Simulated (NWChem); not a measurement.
**A workflow on the pair BGeH5···BNH3F**

Wanted: a single-point energy (singlet B2GeNH8F, CAM-B3LYP/3-21G), then the energy (singlet BGeH5, CAM-B3LYP/3-21G), then a single-point energy (singlet BNH3F, CAM-B3LYP/3-21G), then a single-point energy (singlet BGeH5, CAM-B3LYP/3-21G), then a single-point energy (singlet BNH3F, CAM-B3LYP/3-21G) of B2FGeH8N and its partners. 

The calculation is run with NWChem 7.3.0.

### 1 Starting point

B2GeNH8F: 13 atoms, total charge 0, spin state singlet. The two molecules were placed rigidly side by side, at 0.8 times their contact distance; the pair isn't optimised.

Bond lengths: B1–Ge2 2.057 Å, N8–B9 1.389 Å, B9–F10 1.337 Å, B1–H3 1.195 Å, B1–H4 1.194 Å, Ge2–H5 1.542 Å, Ge2–H6 1.542 Å, Ge2–H7 1.538 Å, N8–H11 1.004 Å, N8–H12 1.006 Å, B9–H13 1.196 Å. Some angles: N8–B9–F10 119.2°, B1–Ge2–H5 109.6°, B1–Ge2–H6 109.7°, B1–Ge2–H7 114.9°, Ge2–B1–H3 119.1°, Ge2–B1–H4 122.6°, N8–B9–H13 121.8°, F10–B9–H13 119.0°, B9–N8–H11 122.4°, B9–N8–H12 122.9°.

### 2 The energy at CAM-B3LYP/3-21G (run 1)

Input file test.nw:

```
start test
title "B2FGeH8N"
memory 2200 mb

geometry units au noautosym nocenter noautoz
  B   -0.00238105  -2.28673869   0.51897549
  Ge   0.07585361   1.50386295  -0.33423586
  H   -1.99018397  -3.35405600   0.60344624
  H    1.86882575  -3.47632128   0.93566010
  H   -1.15246837   1.94530297  -2.93979024
  H   -1.52795696   2.97803830   1.60103266
  H    2.72827320   2.68985506  -0.38506949
  N    5.27061624  -2.15530823  -7.25148385
  B    4.48936566  -1.98506281  -4.75048802
  F    2.09315514  -2.53629592  -4.16520204
  H    7.04622180  -1.76349242  -7.79115184
  H    4.10977638  -2.67895134  -8.66380847
  H    5.90314537  -1.35756035  -3.10155080
end

basis spherical bse
  * library 3-21G
end

dft
  xc xcamb88 1.00 lyp 0.81 vwn_5 0.19 hfexch 1.00
  cam 0.33 cam_alpha 0.19 cam_beta 0.46
  grid fine
  convergence energy 1e-08
  direct
  maxiter 100
  mulliken
  noprint "final vectors analysis"
end

task dft energy
```

The run is started by

```
$ nwchem test.nw > test.out
```

What it wrote:

```text
[...]
          Wavefunction type:  closed shell.
          No. of atoms     :    13
          No. of electrons :    66
[...]
          Charge           :     0
          Spin multiplicity:     1
[...]
          AO basis - number of functions:    74
[...]
              XC Information
              --------------
                     Hartree-Fock (Exact) Exchange  1.000
                   CAM-Becke88 Exchange Functional  1.000
                      VWN V Correlation Functional  0.190 local
              Lee-Yang-Parr Correlation Functional  0.810
[...]
 d= 0,ls=0.0,diis     1  -2274.9027191606 -2.57D+03  1.21D-02  6.20D-01     2.1
[...]
 d= 0,ls=0.0,diis     9  -2274.9834109032 -7.89D-09  7.71D-07  3.29D-09    17.2
         Total DFT energy =    -2274.983410903189
      One electron energy =    -3764.388861818426
           Coulomb energy =     1297.847380670768
    Exchange-Corr. energy =     -107.444131839286
 Nuclear repulsion energy =      299.002202083756
[...]
      Total Density - Mulliken Population Analysis
     ---------------------------------------------
    Atom       Charge   Shell Charges
 -----------   ------   -------------------------------------------------------
    1 B    5     5.26   1.99  0.42  1.19  0.89  0.78
    2 Ge  32    31.56   2.00  2.00  5.99  2.00  5.94  0.84  1.74  0.48  0.62  9.95
    3 H    1     0.98   0.46  0.52
    4 H    1     0.97   0.46  0.52
    5 H    1     1.09   0.42  0.68
    6 H    1     1.10   0.42  0.69
    7 H    1     1.10   0.42  0.69
    8 N    7     7.76   1.99  0.37  1.94  1.24  2.23
    9 B    5     4.48   1.98  0.40  1.25  0.39  0.46
   10 F    9     9.26   1.98  0.45  2.51  1.51  2.80
[...]
```

Wall time 18 s (1 thread of Intel Xeon 6975P-C (Granite Rapids), shared host); peak memory 0.12 GiB.

### 3 BGeH5: a single-point energy at CAM-B3LYP/3-21G (run 2)

Input file calc.nw:

```
start calc
title "BGeH5"
memory stack 880 mb heap 220 mb global 1100 mb
geometry units angstrom noautosym nocenter noautoz
  B       -0.001260      -1.210090       0.274630
  Ge       0.040140       0.795810      -0.176870
  H       -1.053160      -1.774890       0.319330
  H        0.988940      -1.839590       0.495130
  H       -0.609860       1.029410      -1.555670
  H       -0.808560       1.575910       0.847230
  H        1.443740       1.423410      -0.203770
end
basis spherical bse
  * library 3-21G
end
dft
  xc xcamb88 1.00 lyp 0.81 vwn_5 0.19 hfexch 1.00
  cam 0.33 cam_alpha 0.19 cam_beta 0.46
  grid fine
  convergence energy 1e-08
  direct
  maxiter 100
  mulliken
  print low
end
task dft energy
```

The run is started by

```
$ nwchem calc.nw > calc.out
```

What it wrote:

```text
[...]
 d= 0,ls=0.0,diis     1  -2094.6472665929 -2.19D+03  1.17D-02  1.54D-01     0.6
[...]
 d= 0,ls=0.0,diis     7  -2094.6740574632 -5.92D-09  1.01D-06  2.79D-10     3.5
         Total DFT energy =    -2094.674057463155
      One electron energy =    -3109.285965400950
           Coulomb energy =     1004.712582078858
    Exchange-Corr. energy =      -84.952048591279
 Nuclear repulsion energy =       94.851374450216
[...]
      Total Density - Mulliken Population Analysis
     ---------------------------------------------
    Atom       Charge   Shell Charges
 -----------   ------   -------------------------------------------------------
    1 B    5     5.27   1.99  0.41  1.20  0.91  0.77
    2 Ge  32    31.54   2.00  2.00  5.99  2.00  5.94  0.84  1.75  0.46  0.61  9.95
    3 H    1     0.96   0.45  0.51
    4 H    1     0.96   0.45  0.51
    5 H    1     1.08   0.41  0.67
    6 H    1     1.08   0.41  0.67
    7 H    1     1.09   0.42  0.68
[...]
```

Run time: 4.2 s. Hardware: 1 thread of Intel Xeon 6975P-C (Granite Rapids), shared host; peak memory 0.11 GiB.

### 4 BNH3F: the energy at CAM-B3LYP/3-21G (run 3)

Input file run.nw:

```
start run
title "BFH3N"
memory 2200 mb

geometry units au noautosym nocenter noautoz
N    5.27061624  -2.15530823  -7.25148385
B    4.48936566  -1.98506281  -4.75048802
F    2.09315514  -2.53629592  -4.16520204
H    7.04622180  -1.76349242  -7.79115184
H    4.10977638  -2.67895134  -8.66380847
H    5.90314537  -1.35756035  -3.10155080
end

basis spherical bse
N library 3-21G
B library 3-21G
F library 3-21G
H library 3-21G
end

dft
xc xcamb88 1.00 lyp 0.81 vwn_5 0.19 hfexch 1.00
cam 0.33 cam_alpha 0.19 cam_beta 0.46
grid fine
convergence energy 1e-08
direct
iterations 100
mulliken
noprint "final vectors analysis"
end

task dft energy
```

The run is started by

```
$ nwchem run.nw > run.out
```

What it wrote:

```text
[...]
          Wavefunction type:  closed shell.
          No. of atoms     :     6
          No. of electrons :    24
[...]
          Charge           :     0
          Spin multiplicity:     1
[...]
          AO basis - number of functions:    33
[...]
              XC Information
              --------------
                     Hartree-Fock (Exact) Exchange  1.000
                   CAM-Becke88 Exchange Functional  1.000
                      VWN V Correlation Functional  0.190 local
              Lee-Yang-Parr Correlation Functional  0.810
[...]
 d= 0,ls=0.0,diis     1   -180.2379926896 -2.45D+02  2.43D-02  4.95D-01     0.3
[...]
 d= 0,ls=0.0,diis     8   -180.2960329734 -3.63D-09  2.32D-06  2.29D-08     1.8
         Total DFT energy =     -180.296032973418
      One electron energy =     -376.920144605598
           Coulomb energy =      153.941993264649
    Exchange-Corr. energy =      -22.498308503826
 Nuclear repulsion energy =       65.180426871357
[...]
      Total Density - Mulliken Population Analysis
     ---------------------------------------------
    Atom       Charge   Shell Charges
 -----------   ------   -------------------------------------------------------
    1 N    7     7.77   1.99  0.37  1.94  1.24  2.23
    2 B    5     4.52   1.98  0.40  1.25  0.38  0.50
    3 F    9     9.27   1.98  0.45  2.51  1.51  2.82
    4 H    1     0.69   0.45  0.24
    5 H    1     0.69   0.45  0.25
    6 H    1     1.06   0.46  0.60
[...]
```

Wall time 2.4 s (1 thread of Intel Xeon 6975P-C (Granite Rapids), shared host); peak memory 0.11 GiB.

### 5 BGeH5 among ghost functions: the energy at CAM-B3LYP/3-21G (with ghost functions) (run 4)

Input file bgeh5.nw:

```
start bgeh5
memory 2200 mb
charge 0
geometry noautosym nocenter noautoz
B     -0.001260    -1.210090     0.274630
Ge     0.040140     0.795810    -0.176870
H     -1.053160    -1.774890     0.319330
H      0.988940    -1.839590     0.495130
H     -0.609860     1.029410    -1.555670
H     -0.808560     1.575910     0.847230
H      1.443740     1.423410    -0.203770
bqN      2.789090    -1.140540    -3.837320
bqB      2.375670    -1.050450    -2.513850
bqF      1.107650    -1.342150    -2.204130
bqH      3.728700    -0.933200    -4.122900
bqH      2.174800    -1.417640    -4.584690
bqH      3.123810    -0.718390    -1.641270
end
basis "ao basis" spherical bse
B library 3-21G
Ge library 3-21G
H library 3-21G
bqN library N 3-21G
bqB library B 3-21G
bqF library F 3-21G
bqH library H 3-21G
end
dft
xc xcamb88 1.00 lyp 0.81 vwn_5 0.19 hfexch 1.00
cam 0.33 cam_alpha 0.19 cam_beta 0.46
grid fine
convergence energy 1e-08
direct
maxiter 100
mulliken
print low
end
task dft energy
```

The run is started by

```
$ nwchem bgeh5.nw > bgeh5.out
```

What it wrote:

```text
[...]
 d= 0,ls=0.0,diis     1  -2094.6489204410 -2.19D+03  6.62D-03  1.55D-01     1.8
[...]
 d= 0,ls=0.0,diis     7  -2094.6757824336 -6.06D-09  5.76D-07  2.89D-10    12.5
         Total DFT energy =    -2094.675782433581
      One electron energy =    -3109.247885538023
           Coulomb energy =     1004.670006329837
    Exchange-Corr. energy =      -84.949277675612
 Nuclear repulsion energy =       94.851374450216
[...]
      Total Density - Mulliken Population Analysis
     ---------------------------------------------
    Atom       Charge   Shell Charges
 -----------   ------   -------------------------------------------------------
    1 B    5     5.27   1.99  0.41  1.20  0.91  0.76
    2 Ge  32    31.54   2.00  2.00  5.99  2.00  5.94  0.84  1.75  0.47  0.60  9.95
    3 H    1     0.96   0.45  0.51
    4 H    1     0.96   0.45  0.51
    5 H    1     1.08   0.41  0.67
    6 H    1     1.09   0.41  0.67
    7 H    1     1.10   0.42  0.68
    8 X    0    -0.00  -0.00  0.00 -0.00 -0.00 -0.00
    9 X    0     0.00  -0.00 -0.00 -0.00  0.00  0.00
   10 X    0    -0.00   0.00  0.00  0.00 -0.00 -0.00
[...]
```

It took 13 s on 1 thread of Intel Xeon 6975P-C (Granite Rapids), shared host; peak memory 0.12 GiB.

### 6 BNH3F among ghost functions: the energy at CAM-B3LYP/3-21G (with ghost functions) (run 5)

Input file m1.nw:

```
start m1
memory 2200 mb

geometry units bohr noautosym nocenter noautoz
  N      5.27061624    -2.15530823    -7.25148385
  B      4.48936566    -1.98506281    -4.75048802
  F      2.09315514    -2.53629592    -4.16520204
  H      7.04622180    -1.76349242    -7.79115184
  H      4.10977638    -2.67895134    -8.66380847
  H      5.90314537    -1.35756035    -3.10155080
  bqB     -0.002381    -2.286739     0.518975
  bqGe     0.075854     1.503863    -0.334236
  bqH     -1.990184    -3.354056     0.603446
  bqH      1.868826    -3.476321     0.935660
  bqH     -1.152468     1.945303    -2.939790
  bqH     -1.527957     2.978038     1.601033
  bqH      2.728273     2.689855    -0.385069
end

basis spherical bse
  N library 3-21G
  B library 3-21G
  F library 3-21G
  H library 3-21G
  bqB library B 3-21G
  bqGe library Ge 3-21G
  bqH library H 3-21G
end

dft
  xc xcamb88 1.00 lyp 0.81 vwn_5 0.19 hfexch 1.00
  cam 0.33 cam_alpha 0.19 cam_beta 0.46
  grid fine
  convergence energy 1e-08
  direct
  maxiter 100
  mulliken
  print low
end

task dft energy
```

The run is started by

```
$ nwchem m1.nw > m1.out
```

What it wrote:

```text
[...]
 d= 0,ls=0.0,diis     1   -180.2468764363 -2.45D+02  1.07D-02  4.92D-01     1.7
[...]
 d= 0,ls=0.0,diis     8   -180.3054658875 -4.16D-09  1.13D-06  2.78D-08    14.1
         Total DFT energy =     -180.305465887488
      One electron energy =     -376.776886945011
           Coulomb energy =      153.772820633972
    Exchange-Corr. energy =      -22.481826447806
 Nuclear repulsion energy =       65.180426871357
[...]
      Total Density - Mulliken Population Analysis
     ---------------------------------------------
    Atom       Charge   Shell Charges
 -----------   ------   -------------------------------------------------------
    1 N    7     7.77   1.99  0.37  1.94  1.24  2.23
    2 B    5     4.48   1.98  0.40  1.25  0.38  0.47
    3 F    9     9.25   1.98  0.45  2.51  1.51  2.80
    4 H    1     0.69   0.45  0.24
    5 H    1     0.69   0.45  0.24
    6 H    1     1.06   0.46  0.60
    7 X    0     0.03  -0.00 -0.00 -0.00  0.01  0.02
    8 X    0     0.04  -0.00 -0.00 -0.00 -0.00  0.00 -0.00 -0.00  0.01  0.03 -0.00
    9 X    0    -0.00   0.00 -0.00
   10 X    0    -0.00  -0.00 -0.00
[...]
```

Run time: 15 s. Hardware: 1 thread of Intel Xeon 6975P-C (Granite Rapids), shared host; peak memory 0.12 GiB.

### 7 Outcome

```
                                                                                                                  quantity           value
                                                                                      run 1, CAM-B3LYP/3-21G: total energy  -2274.98341 Eh
                                                                                     run 1, CAM-B3LYP/3-21G: dipole moment          3.46 D
                                                                                                       BGeH5: total energy  -2094.67406 Eh
                                                                                                       BNH3F: total energy   -180.29603 Eh
                                                                                                      BNH3F: dipole moment          2.63 D
                                                                                 BGeH5 among ghost functions: total energy  -2094.67578 Eh
                                                                                 BNH3F among ghost functions: total energy   -180.30547 Eh
              interaction energy of the rigid parts BGeH5 and BNH3F (parts in their own basis; closest atoms 2.72 Å apart)       -0.362 eV
interaction energy of the rigid parts BGeH5 and BNH3F (parts in the whole basis, counterpoise; closest atoms 2.72 Å apart)       -0.059 eV
```

In words: The interaction energy of the rigid parts BGeH5 and BNH3F (parts in their own basis; closest atoms 2.72 Å apart) is −0.36 eV (−8.4 kcal/mol): the parts attract. Without counterpoise this holds the superposition error of the basis. The interaction energy of the rigid parts BGeH5 and BNH3F (parts in the whole basis, counterpoise; closest atoms 2.72 Å apart) is −0.06 eV (−5.7 kJ/mol): the parts attract. The basis-set superposition error is 29.3 kJ/mol. Mulliken charges (run 1, CAM-B3LYP/3-21G) run from -0.76 on N8 to +0.52 on B9.
